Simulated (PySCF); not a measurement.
# One shape, several levels: RbCl (SMILES [Cl][Rb])

Wanted: a comparison of 4 runs (B3LYP/def2-TZVPP, BHLYP/def2-TZVPP, M06-2X/def2-TZVPP, wB97M-V/def2-TZVPP) of RbCl. Input form: a Python script.

The results are computed with PySCF 2.14.0.

8 further runs of the same task are left out: 2 that didn't finish, 6 set aside as unsound or not needed.

## 1. The system as given

RbCl: 2 atoms, total charge 0, spin state singlet. SMILES: `[Cl][Rb]`. The Cl1–Rb2 distance was set to 6.256 Å, away from the relaxed value.

## 2. A single-point energy at B3LYP/def2-TZVPP (core potential) (run 1)

calc.py reads:

```python
from pyscf import gto, dft

molecule = gto.M(
    atom=[
    ('Cl', (0.000000, 0.000000, -3.477000)),
    ('Rb', (-0.000000, -0.000000, 2.779300)),
],
    basis='def2-tzvpp',
    ecp={'Rb': 'def2-svp'},
    verbose=4,
    max_memory=1860,
    spin=0,
)

ks = dft.RKS(molecule, xc='b3lyp')
ks.grids.level = 5
ks.conv_tol = 1e-10
ks.kernel()
if not ks.converged:
    ks = ks.newton().run(ks.mo_coeff, ks.mo_occ)

etot = ks.e_tot
print('E(%s) = %.9f' % ('B3LYP', etot))
```

Started as:

```bash
$ OMP_NUM_THREADS=1 python calc.py
```

Output:

```text
PySCF version 2.14.0

[... 59 lines left out ...]
WARN: HOMO -0.102084702939345 == LUMO -0.102084702939287
[... 5 lines left out ...]
WARN: HOMO -0.110832327627041 == LUMO -0.109868080695192
[... 5 lines left out ...]
WARN: HOMO -0.118255839342597 == LUMO -0.117622858559926
[... 34 lines left out ...]
converged SCF energy = -484.325210081775
E(B3LYP) = -484.325210082
```

It took 12 s on 1 thread of Arm Neoverse V1, shared host; peak memory 0.38 GiB.

## 3. A single-point energy at BHLYP/def2-TZVPP (core potential) (run 2)

geometry.xyz reads:

```xyz
2
ClRb
Cl     0.000000     0.000000    -3.477000
Rb     0.000000     0.000000     2.779300
```

run.py reads:

```python
from pyscf import gto, dft

molecule = gto.M(
    atom='geometry.xyz',
    verbose=4,
    charge=0,
    max_memory=1860,
    basis='def2-tzvpp',
    spin=0,
    ecp={'Rb': 'def2-svp'},
)

ks = dft.RKS(molecule)
ks.xc = 'bhandhlyp'
ks.conv_tol = 1e-10
ks.grids.level = 5
ks.kernel()
if not ks.converged:
    ks = ks.newton().run(ks.mo_coeff, ks.mo_occ)

e_tot = ks.e_tot
print('E = %.10f Eh' % e_tot)
```

Started as:

```bash
$ OMP_NUM_THREADS=1 python run.py
```

Output:

```text
PySCF version 2.14.0

[... 51 lines left out ...]
WARN: HOMO -0.0516149282983584 == LUMO -0.0516149282982786
[... 26 lines left out ...]
converged SCF energy = -484.248268544513
E = -484.2482685445 Eh
```

Run time: 7.5 s. Hardware: 1 thread of Arm Neoverse V1, shared host; peak memory 0.38 GiB.

## 4. The energy at M06-2X/def2-TZVPP (core potential) (run 3)

calc.py reads:

```python
from pyscf import gto, dft

system = gto.M(
    atom=[
    ('Cl', (0.000000, 0.000000, -3.477000)),
    ('Rb', (-0.000000, -0.000000, 2.779300)),
],
    charge=0,
    basis='def2-tzvpp',
    verbose=4,
    max_memory=1860,
    ecp={'Rb': 'def2-svp'},
)

mf = dft.RKS(system)
mf.xc = 'm06-2x'
mf.conv_tol = 1e-10
mf.grids.level = 5
mf.kernel()
if not mf.converged:
    mf = mf.newton().run(mf.mo_coeff, mf.mo_occ)

e_final = mf.e_tot
print('E(%s) = %.9f' % ('M06-2X', e_final))
```

Started as:

```bash
$ OMP_NUM_THREADS=1 python calc.py
```

Output:

```text
PySCF version 2.14.0

[... 52 lines left out ...]
WARN: HOMO -0.0528406879783226 == LUMO -0.0528406879783222
[... 24 lines left out ...]
converged SCF energy = -484.217743070219
E(M06-2X) = -484.217743070
```

Run time: 14 s. Hardware: 1 thread of Arm Neoverse V1, shared host; peak memory 0.42 GiB.

## 5. A single-point energy at wB97M-V/def2-TZVPP (core potential) (run 4)

start.xyz reads:

```xyz
2

Cl     0.000000     0.000000    -3.477000
Rb     0.000000     0.000000     2.779300
```

input.py reads:

```python
from pyscf import gto, dft

molecule = gto.M(
    atom='start.xyz',
    ecp={'Rb': 'def2-svp'},
    basis='def2-tzvpp',
    verbose=4,
    max_memory=1860,
    charge=0,
)

mf = dft.RKS(molecule, xc='wb97m-v')
mf.conv_tol = 1e-10
mf.nlcgrids.level = 1
mf.grids.level = 5
mf.kernel()
if not mf.converged:
    mf = mf.newton().run(mf.mo_coeff, mf.mo_occ)

etot = mf.e_tot
print('Final energy', etot)
```

Started as:

```bash
$ OMP_NUM_THREADS=1 python input.py
```

Output:

```text
PySCF version 2.14.0

[... 61 lines left out ...]
WARN: HOMO -0.084585685182051 == LUMO -0.0845856851819934
[... 26 lines left out ...]
converged SCF energy = -484.208801436598
Final energy -484.20880143659787
```

Run time: 29 s. Hardware: 1 thread of Arm Neoverse V1, shared host; peak memory 0.43 GiB.

## 6. Overview of the runs

| run | level | nlc grid | energy (Eh) | dipole moment (D) | HOMO energy (eV) | LUMO energy (eV) | wall time |
| --- | --- | --- | --- | --- | --- | --- | --- |
| 1 | B3LYP/def2-TZVPP (core potential) | – | -484.325210 | 23.22 | -3.87 | -3.29 | 12 s |
| 2 | BHLYP/def2-TZVPP (core potential) | – | -484.248269 | 27.86 | -4.34 | -2.83 | 7.5 s |
| 3 | M06-2X/def2-TZVPP (core potential) | – | -484.217743 | 27.86 | -4.43 | -2.96 | 14 s |
| 4 | wB97M-V/def2-TZVPP (core potential) | 1 | -484.208801 | 28.31 | -5.30 | -2.40 | 29 s |

## 7. Results

| quantity | value |
| --- | --- |
| run 4: total energy | -484.20880 Eh |
| run 4: dipole moment | 28.31 D |
| run 4: HOMO energy | -5.30 eV |
| run 4: LUMO energy | -2.40 eV |
| run 4: HOMO–LUMO gap | 2.90 eV |

**Reading.** The dipole moment (its size) runs from 23.22 D (B3LYP/def2-TZVPP) to 28.31 D (wB97M-V/def2-TZVPP). The HOMO–LUMO gap runs from 0.58 eV (B3LYP/def2-TZVPP) to 2.90 eV (wB97M-V/def2-TZVPP). Totals of different functionals can't be ranked against each other. All runs together took 62 s, the longest 29 s.
